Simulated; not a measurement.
# K3Ag: the cost of one run

Computed with an electronic-structure code (DFT PBE, scalar-relativistic, plane waves, PAW, unless a step's input says otherwise).

1 further run of the same task is left out (it didn't finish).

### Step 1. Starting point

Symmetry: Pm-3m, No. 221, cubic system. The conventional cell has a = 5.778 Å, b = 5.778 Å, c = 5.778 Å, α = 90.00°, β = 90.00°, γ = 90.00°. Around K (site symmetry 4/mmm) lie 8 K at 4.09 Å and 4 Ag at 4.09 Å. Ag (site symmetry m-3m) is surrounded by 12 K at 4.09 Å.

Coordinates:

```xyz
4
Lattice="5.7778 0.0000 0.0000 0.0000 5.7778 0.0000 0.0000 0.0000 5.7778" Properties=species:S:1:pos:R:3 pbc="T T T"
K     2.8889    0.0000    0.0000
K     0.0000    2.8889    0.0000
K     0.0000    0.0000    2.8889
Ag    2.8889    2.8889    2.8889
```

The structure comes from the Materials Project (structure only).

### Step 2. A distortion that keeps the symmetry

The change: strain xx, yy, zz, yz, xz, xy = -3.6, -3.6, -3.6, +0.0, +0.0, +0.0 %.

input.yaml

```yaml
crystal:
  lattice:
    - [5.5686551551, 0.0, 0.0]
    - [0.0, 5.5686551551, 0.0]
    - [0.0, 0.0, 5.5686551551]
  atoms:
    - { symbol: K, position: [0.5, 0.0, 0.0] }
    - { symbol: K, position: [0.0, 0.5, 0.0] }
    - { symbol: K, position: [0.0, 0.0, 0.5] }
    - { symbol: Ag, position: [0.5, 0.5, 0.5] }
basis:
  ecutwfc: 420
kpoints:
  mp_grid: { grid: [8, 8, 8] }
hamiltonian:
  xc: pbe
scf:
  occupations: { method: gaussian, width: 0.1 }
output:
  forces: true
  stress: true
  eigenvalues: true
  write_density: true
  write_potential: true
  elf: true
  volumetric_format: npy
```

Run with:

```
$ dft run input.yaml --threads 1 --pin off --max-ram 1331MiB --backend cpu --events-out ev --progress --plain --runs-dir out
```

What time and memory should one allow on 1 thread of an x86-64 CPU, shared host?

About 19 s, with a peak of 0.47 GiB.
